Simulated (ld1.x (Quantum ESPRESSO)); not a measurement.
# Probing ld1.x with odd inputs (Xe, TM)

A potential is built and tested first. Its input is then changed in one place at a time, on purpose and often against sense, to learn how the program reacts.

Program: ld1.x (Quantum ESPRESSO) 7.5. Reference atom: LDA (PZ), scalar-relativistic, spherical and spin-unpolarised. All values are calculated.

9 further runs of the same task are left out: 5 that didn't finish, 4 set aside as unsound or not needed.

**1. The design**

The settings as typed:

```
element                 : xenon (Xe, Z = 54)
type                    : norm-conserving Troullier–Martins (Kleinman–Bylander form)
frozen core             : [Kr] 4d10
valence charge          : 8
reference configuration : 5s2 5p4 (charge +2)
partial waves           : 5s (bound): rc 1.45 bohr; 5d channel at -0.05 Ry: rc 1.80 bohr; 5p (bound): rc 1.90 bohr
local potential         : the p channel
core correction         : Bessel-smoothed model core, default radius (core density twice the valence density)
```

The outer shells as boxes (Hund's rule for the drawing; the calculation is spin-unpolarised):

```
[Kr] core
4d [↑↓][↑↓][↑↓][↑↓][↑↓]
5s [↑↓]
5p [↑↓][↑ ][↑ ]
```

An earlier all-electron run gives the scale for the radii.

All-electron outer shells of the reference configuration (LDA (PZ), scalar-relativistic, ld1.x):

```json
{"shell": "5s", "level (eV)": "-39.59", "outermost node (bohr)": "0.85", "outermost maximum (bohr)": "1.59"}
{"shell": "5p", "level (eV)": "-26.85", "outermost node (bohr)": "0.92", "outermost maximum (bohr)": "1.82"}
{"shell": "5d", "level (eV)": "-11.80", "outermost node (bohr)": "1.10", "outermost maximum (bohr)": "2.61"}
{"shell": "4f", "level (eV)": "-5.95", "outermost node (bohr)": "–", "outermost maximum (bohr)": "1.99"}
```

**2. The input that generates**

Input file Xe.in:

```
 &input
   title='Xe', zed=54., rel=1, dft='PZ', iswitch=3,
   config='[Kr] 4d10 5s2 5p4 5d-2',
   nld=3, rlderiv=2.05, eminld=-5.0, emaxld=5.0, deld=0.02
 /
 &inputp
   pseudotype=2, tm=.true., lloc=1,
   nlcc=.true., new_core_ps=.true.,
   file_pseudopw='Xe.UPF', file_wfcaegen='ae.wfc', file_wfcncgen='nc.wfc', file_beta='beta', file_chi='chi'
 /
3
5S  1  0   2.00   0.00  1.45  1.45  0.0
5D  3  2  -2.00  -0.05  1.80  1.80  0.0
5P  2  1   4.00   0.00  1.90  1.90  0.0
 &test
   configts(1)='5s2 5p4'
 /
```

On the command line:

```sh
$ ld1.x < Xe.in > Xe.out
```

What the program wrote to Xe.out (without the banner and most projector matrices):

```text
     Program LD1 v.7.5
     --------------------------- All-electron run ----------------------------

     Xe
     scalar relativistic calculation

     atomic number is 54.00
     dft =PZ   lsd =0 sic =0 latt =0  beta=0.20 tr2=1.0E-14
     Exchange-correlation= PZ
                           (   1   1   0   0   0   0   0)
     mesh =1249 r(mesh) = 100.58629 a.u. xmin = -7.00 dx = 0.01250
     1 Ry =  13.60569312 eV, c = 137.03599908

     n l     nl                  e(Ry)          e(Ha)          e(eV)
     1 0     1S 1( 2.00)     -2525.2384     -1262.6192    -34357.6184
     2 0     2S 1( 2.00)      -394.4218      -197.2109     -5366.3814
     2 1     2P 1( 6.00)      -354.2672      -177.1336     -4820.0514
     3 0     3S 1( 2.00)       -81.9001       -40.9501     -1114.3080
     3 1     3P 1( 6.00)       -68.9302       -34.4651      -937.8429
     4 0     4S 1( 2.00)       -16.0498        -8.0249      -218.3692
     4 1     4P 1( 6.00)       -11.9347        -5.9673      -162.3795
     3 2     3D 1(10.00)       -49.6428       -24.8214      -675.4253
     4 2     4D 1(10.00)        -5.9329        -2.9665       -80.7215
     5 0     5S 1( 2.00)        -2.9098        -1.4549       -39.5900
     5 1     5P 1( 4.00)        -1.9732        -0.9866       -26.8461

     final scf error:  6.3E-15 reached in  23 iterations

     Etot =  -14880.178708 Ry,   -7440.089354 Ha, -202455.145119 eV

     Ekin =   15644.810095 Ry,    7822.405047 Ha,  212858.485119 eV
     Encl =  -35947.353254 Ry,  -17973.676627 Ha, -489088.656955 eV
     Eh   =    5782.172551 Ry,    2891.086276 Ha,   78670.465317 eV
     Exc  =    -359.808101 Ry,    -179.904050 Ha,   -4895.438600 eV

     normalization and overlap integrals

     s(1S/1S) =  1.000000  <r> =   0.0267  <r2> =    0.0010  r(max) =   0.0172
     s(2S/2S) =  1.000000  <r> =   0.1147  <r2> =    0.0155  r(max) =   0.0976
     s(2P/2P) =  1.000000  <r> =   0.1003  <r2> =    0.0123  r(max) =   0.0780
     s(3S/3S) =  1.000000  <r> =   0.3069  <r2> =    0.1076  r(max) =   0.2790
     s(3P/3P) =  1.000000  <r> =   0.3047  <r2> =    0.1077  r(max) =   0.2721
     s(4S/4S) =  1.000000  <r> =   0.7167  <r2> =    0.5803  r(max) =   0.6610
     s(4P/4P) =  1.000000  <r> =   0.7648  <r2> =    0.6664  r(max) =   0.6949
     s(3D/3D) =  1.000000  <r> =   0.2811  <r2> =    0.0934  r(max) =   0.2256
     s(4D/4D) =  1.000000  <r> =   0.8753  <r2> =    0.8941  r(max) =   0.7490
     s(5S/5S) =  1.000000  <r> =   1.7808  <r2> =    3.5642  r(max) =   1.5857
     s(5P/5P) =  1.000000  <r> =   2.0863  <r2> =    4.9189  r(max) =   1.8194

     ------------------------ End of All-electron run ------------------------

     --------------------- Generating NC pseudopotential ---------------------

      Generating local pot.: lloc=1, matching radius rcloc =   1.9000

      Computing core charge for nlcc:

       r > 1.33 : true rho core
      Core charge pseudized with two Bessel functions
      Integrated core pseudo-charge :  18.15

      Wfc   5S  rcut= 1.435  Using Troullier-Martins method

      Wfc   5D  rcut= 1.797  Using Troullier-Martins method

     ------------------- End of pseudopotential generation -------------------

     [... the all-electron block is printed once more ...]


     Computing logarithmic derivative in   2.04886
     Computing logarithmic derivative in   2.04886
     Computing the partial wave expansion
     R is outside the sphere for l=    0 j= 0.00
       no projector for channel:   1
     R is outside the sphere for l=    2 j= 0.00

     ---------------------- Testing the pseudopotential ----------------------

     Xe
     scalar relativistic calculation

     atomic number is 54.00   valence charge is  8.00
     dft =PZ   lsd =0 sic =0 latt =0  beta=0.20 tr2=1.0E-14
     mesh =1249 r(mesh) = 100.58629 xmin = -7.00 dx = 0.01250

     n l     nl             e AE (Ry)        e PS (Ry)    De AE-PS (Ry)
     1 0     5S   1( 2.00)       -2.90981       -2.90982        0.00001
     2 1     5P   1( 4.00)       -1.97316       -1.97316        0.00001

     eps = 3.9E-16  iter =  6

     Etot =  -14880.178708 Ry,   -7440.089354 Ha, -202455.145119 eV
     Etotps =   -68.972059 Ry,     -34.486030 Ha,    -938.412673 eV

     Ekin =       7.107623 Ry,       3.553812 Ha,      96.704140 eV
     Encl =     -46.371172 Ry,     -23.185586 Ha,    -630.911938 eV
     Ehrt =      16.235900 Ry,       8.117950 Ha,     220.900676 eV
     Ecxc =     -45.535591 Ry,     -22.767796 Ha,    -619.543281 eV
     (Ecc =     -39.871459 Ry,     -19.935730 Ha,    -542.478839 eV)
     Epseu=      -0.408819 Ry,      -0.204410 Ha,      -5.562269 eV

     ---------------------- End of pseudopotential test ----------------------
```

Wall time 3 s (1 thread, shared host). (Generation and the later configuration tests together.)

All-electron and pseudo partial waves u(r) = r·R(r), from the program's wave files:

```
r (bohr)    5p AE   5p PS    5s AE   5s PS
   0.095  -0.0915  0.0028  -0.1752  0.0389
   0.190   0.2392  0.0115   0.2618  0.0774
   0.285   0.1799  0.0260   0.2204  0.1152
   0.380  -0.0812  0.0469  -0.1141  0.1519
   0.475  -0.3028  0.0745  -0.3825  0.1880
   0.570  -0.3983  0.1093  -0.4662  0.2246
   0.665  -0.3735  0.1519  -0.3873  0.2641
   0.760  -0.2660  0.2025  -0.2094  0.3099
   0.855  -0.1142  0.2611   0.0091  0.3659
   0.950   0.0527  0.3270   0.2278  0.4358
   1.045   0.2151  0.3988   0.4231  0.5209
   1.140   0.3619  0.4739   0.5840  0.6173
   1.235   0.4876  0.5487   0.7075  0.7138
   1.330   0.5900  0.6192   0.7947  0.7950
   1.425   0.6695  0.6812   0.8496  0.8496
   1.520   0.7278  0.7315   0.8773  0.8773
   1.615   0.7672  0.7680   0.8826  0.8826
   1.710   0.7901  0.7902   0.8704  0.8704
   1.805   0.7989  0.7989   0.8445  0.8445
   1.900   0.7962  0.7962   0.8088  0.8088
   1.995   0.7841  0.7841   0.7664  0.7664
   2.090   0.7645  0.7645   0.7197  0.7197
   2.185   0.7391  0.7391   0.6705  0.6705
   2.280   0.7094  0.7094   0.6206  0.6206
   2.375   0.6767  0.6767   0.5711  0.5711
   2.470   0.6419  0.6419   0.5229  0.5229
```

**3. Transferability test**

Input file Xe.test.in:

```
 &input
   title='Xe', zed=54., rel=1, dft='PZ', iswitch=2,
   config='[Kr] 4d10 5s2 5p4 5d-2'
 /
 &test
   file_pseudo='Xe.UPF', nconf=9,
   configts(1)='5s2 5p4',
   configts(2)='5s2 5p6',
   configts(3)='5s2 5p5',
   configts(4)='5s2 5p3',
   configts(5)='5s2 5p2',
   configts(6)='5s1 5p6',
   configts(7)='5s2 5p5.5',
   configts(8)='5s2 5p4', lsdts(8)=1,
   configts(9)='5s2 5p5', lsdts(9)=1
 /
```

On the command line:

```sh
$ ld1.x < Xe.test.in > Xe.test.out
```

Xe.test.out, the pseudopotential blocks:

```text
     ---------------------- Testing the pseudopotential ----------------------

     Xe
     scalar relativistic calculation

     atomic number is 54.00   valence charge is  8.00
     dft =PZ   lsd =0 sic =0 latt =0  beta=0.20 tr2=1.0E-14
     mesh =1249 r(mesh) = 100.58629 xmin = -7.00 dx = 0.01250

     n l     nl             e AE (Ry)        e PS (Ry)    De AE-PS (Ry)
     1 0     5S   1( 2.00)       -2.90981       -2.90982        0.00001
     2 1     5P   1( 4.00)       -1.97316       -1.97316        0.00001

     eps = 3.6E-16  iter =  6

     Etot =  -14880.178708 Ry,   -7440.089354 Ha, -202455.145119 eV
     Etotps =   -68.972059 Ry,     -34.486030 Ha,    -938.412673 eV

     Ekin =       7.107623 Ry,       3.553812 Ha,      96.704139 eV
     Encl =     -46.371172 Ry,     -23.185586 Ha,    -630.911938 eV
     Ehrt =      16.235900 Ry,       8.117950 Ha,     220.900676 eV
     Ecxc =     -45.535591 Ry,     -22.767796 Ha,    -619.543281 eV
     (Ecc =     -39.871459 Ry,     -19.935730 Ha,    -542.478839 eV)
     Epseu=      -0.408819 Ry,      -0.204410 Ha,      -5.562269 eV

     ---------------------- End of pseudopotential test ----------------------

     ---------------------- Testing the pseudopotential ----------------------

     Xe
     [...]
     n l     nl             e AE (Ry)        e PS (Ry)    De AE-PS (Ry)
     1 0     5S   1( 2.00)       -1.46883       -1.46929        0.00045
     2 1     5P   1( 6.00)       -0.61657       -0.61710        0.00053

     eps = 8.0E-15  iter = 12

     Etot =  -14882.725015 Ry,   -7441.362507 Ha, -202489.789386 eV
     Etotps =   -71.519701 Ry,     -35.759850 Ha,    -973.075101 eV
     dEtot_ae =      -2.546307 Ry
     dEtot_ps =      -2.547641 Ry,   Delta E=       0.001335 Ry

     [...]
     ---------------------- End of pseudopotential test ----------------------

     ---------------------- Testing the pseudopotential ----------------------

     Xe
     [...]
     n l     nl             e AE (Ry)        e PS (Ry)    De AE-PS (Ry)
     1 0     5S   1( 2.00)       -2.15600       -2.15616        0.00016
     2 1     5P   1( 5.00)       -1.26295       -1.26325        0.00030

     eps = 4.0E-15  iter = 14

     Etot =  -14881.791546 Ry,   -7440.895773 Ha, -202477.088898 eV
     Etotps =   -70.585525 Ry,     -35.292762 Ha,    -960.364991 eV
     dEtot_ae =      -1.612838 Ry
     dEtot_ps =      -1.613466 Ry,   Delta E=       0.000628 Ry

     [...]
     ---------------------- End of pseudopotential test ----------------------

     ---------------------- Testing the pseudopotential ----------------------

     Xe
     [...]
     n l     nl             e AE (Ry)        e PS (Ry)    De AE-PS (Ry)
     1 0     5S   1( 2.00)       -3.71701       -3.71746        0.00045
     2 1     5P   1( 3.00)       -2.73505       -2.73502       -0.00003

     eps = 1.8E-15  iter =  7

     Etot =  -14877.829234 Ry,   -7438.914617 Ha, -202423.178895 eV
     Etotps =   -66.621945 Ry,     -33.310973 Ha,    -906.437743 eV
     dEtot_ae =       2.349474 Ry
     dEtot_ps =       2.350114 Ry,   Delta E=      -0.000640 Ry

     [...]
     ---------------------- End of pseudopotential test ----------------------

     ---------------------- Testing the pseudopotential ----------------------

     Xe
     [...]
     n l     nl             e AE (Ry)        e PS (Ry)    De AE-PS (Ry)
     1 0     5S   1( 2.00)       -4.56888       -4.57103        0.00215
     2 1     5P   1( 2.00)       -3.54033       -3.54103        0.00070

     eps = 4.4E-17  iter =  7

     Etot =  -14874.695778 Ry,   -7437.347889 Ha, -202380.546057 eV
     Etotps =   -63.487333 Ry,     -31.743667 Ha,    -863.789173 eV
     dEtot_ae =       5.482930 Ry
     dEtot_ps =       5.484726 Ry,   Delta E=      -0.001796 Ry

     [...]
     ---------------------- End of pseudopotential test ----------------------

     ---------------------- Testing the pseudopotential ----------------------

     Xe
     [...]
     n l     nl             e AE (Ry)        e PS (Ry)    De AE-PS (Ry)
     1 0     5S   1( 1.00)       -2.20998       -2.21176        0.00178
     2 1     5P   1( 6.00)       -1.30457       -1.30498        0.00040

     eps = 5.0E-15  iter =  9

     Etot =  -14880.892311 Ry,   -7440.446155 Ha, -202464.854177 eV
     Etotps =   -69.685669 Ry,     -34.842834 Ha,    -948.121825 eV
     dEtot_ae =      -0.713603 Ry
     dEtot_ps =      -0.713609 Ry,   Delta E=       0.000007 Ry

     [...]
     ---------------------- End of pseudopotential test ----------------------

     ---------------------- Testing the pseudopotential ----------------------

     Xe
     [...]
     n l     nl             e AE (Ry)        e PS (Ry)    De AE-PS (Ry)
     1 0     5S   1( 2.00)       -1.80294       -1.80325        0.00031
     2 1     5P   1( 5.50)       -0.93075       -0.93118        0.00044

     eps = 2.7E-15  iter =  8

     Etot =  -14882.339111 Ry,   -7441.169556 Ha, -202484.538898 eV
     Etotps =   -71.133437 Ry,     -35.566719 Ha,    -967.819721 eV
     dEtot_ae =      -2.160403 Ry
     dEtot_ps =      -2.161378 Ry,   Delta E=       0.000975 Ry

     [...]
     ---------------------- End of pseudopotential test ----------------------

     ---------------------- Testing the pseudopotential ----------------------

     Xe
     [...]
     n l     nl             e AE (Ry)        e PS (Ry)    De AE-PS (Ry)
     1 0     5S   1( 1.00)       -2.95050       -2.95100        0.00051
     2 1     5P   1( 3.00)       -2.01399       -2.01451        0.00052
     1 0     5S   2( 1.00)       -2.85712       -2.85673       -0.00039
     2 1     5P   2( 1.00)       -1.92025       -1.91977       -0.00048

     eps = 1.2E-15  iter =  9

     Etot =  -14880.225142 Ry,   -7440.112571 Ha, -202455.776885 eV
     Etotps =   -69.019018 Ry,     -34.509509 Ha,    -939.051579 eV
     dEtot_ae =      -0.046434 Ry
     dEtot_ps =      -0.046959 Ry,   Delta E=       0.000525 Ry

     [...]
     ---------------------- End of pseudopotential test ----------------------

     ---------------------- Testing the pseudopotential ----------------------

     Xe
     [...]
     n l     nl             e AE (Ry)        e PS (Ry)    De AE-PS (Ry)
     1 0     5S   1( 1.00)       -2.17539       -2.17580        0.00041
     2 1     5P   1( 3.00)       -1.28206       -1.28260        0.00054
     1 0     5S   2( 1.00)       -2.13395       -2.13385       -0.00011
     2 1     5P   2( 2.00)       -1.24130       -1.24134        0.00004

     eps = 7.9E-15  iter = 17

     Etot =  -14881.801717 Ry,   -7440.900858 Ha, -202477.227276 eV
     Etotps =   -70.595824 Ry,     -35.297912 Ha,    -960.505122 eV
     dEtot_ae =      -1.623009 Ry
     dEtot_ps =      -1.623765 Ry,   Delta E=       0.000756 Ry

     [...]
     ---------------------- End of pseudopotential test ----------------------
```

The tests as a table, with energies relative to 5s2 5p4. Spin-polarised rows fill open shells by Hund's rule and count from the unpolarised reference. The frozen-core shift comes from a second all-electron run, not shown, with the core orbitals held at their reference shape; it is that run's ΔE less the relaxed one.

```tsv
valence configuration	charge	ΔE all-electron (eV)	error AE − PS (meV)	frozen-core shift (meV)
5s2 5p6	0	-34.644	+18	+15
5s2 5p5	+1	-21.944	+8.5	+3.4
5s2 5p3	+3	31.966	-8.7	+26
5s2 5p2	+4	74.599	-24	+114
5s1 5p6	+1	-9.709	+0.1	-4.8
5s2 5p5.5	+0.5	-29.394	+13	+9.1
5s2 5p4 (spin-polarised)	+2	-0.632	+7.1	+4.1
5s2 5p5 (spin-polarised)	+1	-22.082	+10	+4.2
```

**4. Logarithmic derivatives**

Taken from the files of the generation run. The phase is arctan(r·u′/u) with u = r·R, unwrapped, with energies in Ry. A pole is an energy at which the radial function vanishes at the test radius. The pseudo phase is shifted by a multiple of π to meet the all-electron one at the reference energy. Levels narrower than the energy grid can be missing from the poles. The last column is the largest difference on the grid between −1 and +1 Ry.

| channel | radius (bohr) | reference (Ry) | poles AE | poles PS | window around the reference with phases within 0.05 rad (Ry) | largest difference near zero (rad) |
| --- | --- | --- | --- | --- | --- | --- |
| s | 2.05 | -2.91 | -0.50 | -0.70 | below 0.7 | 0.063 |
| p | 2.05 | -1.97 | 1.42 | 1.22 | below 3.7 | 0.012 |
| d | 2.05 | -0.05 | 4.63 | 4.15 | the whole range | 0.015 |

Phases (rad) along the scan:

```
E (Ry)    s AE    s PS    d AE    d PS
 -5.00   1.083   1.075   1.365   1.315
 -4.48   0.924   0.914   1.332   1.297
 -3.96   0.578   0.564   1.302   1.274
 -3.44  -0.192  -0.199   1.269   1.246
 -2.92  -0.923  -0.923   1.229   1.209
 -2.40  -1.244  -1.247   1.176   1.158
 -1.88  -1.396  -1.402   1.099   1.084
 -1.36  -1.483  -1.493   0.981   0.968
 -0.84  -1.541  -1.556   0.772   0.764
 -0.32  -1.585  -1.607   0.371   0.369
  0.20  -1.620  -1.653  -0.278  -0.280
  0.72  -1.651  -1.702  -0.827  -0.839
  1.24  -1.681  -1.762  -1.121  -1.138
  1.76  -1.712  -1.850  -1.280  -1.299
  2.28  -1.744  -2.021  -1.376  -1.397
  2.80  -1.783  -2.525  -1.441  -1.464
  3.32  -1.830  -3.781  -1.489  -1.512
  3.84  -1.892  -4.327  -1.526  -1.551
  4.36  -1.983  -4.504  -1.557  -1.584
  4.88  -2.129  -4.590  -1.583  -1.613
```

[end of part 1 of 2]
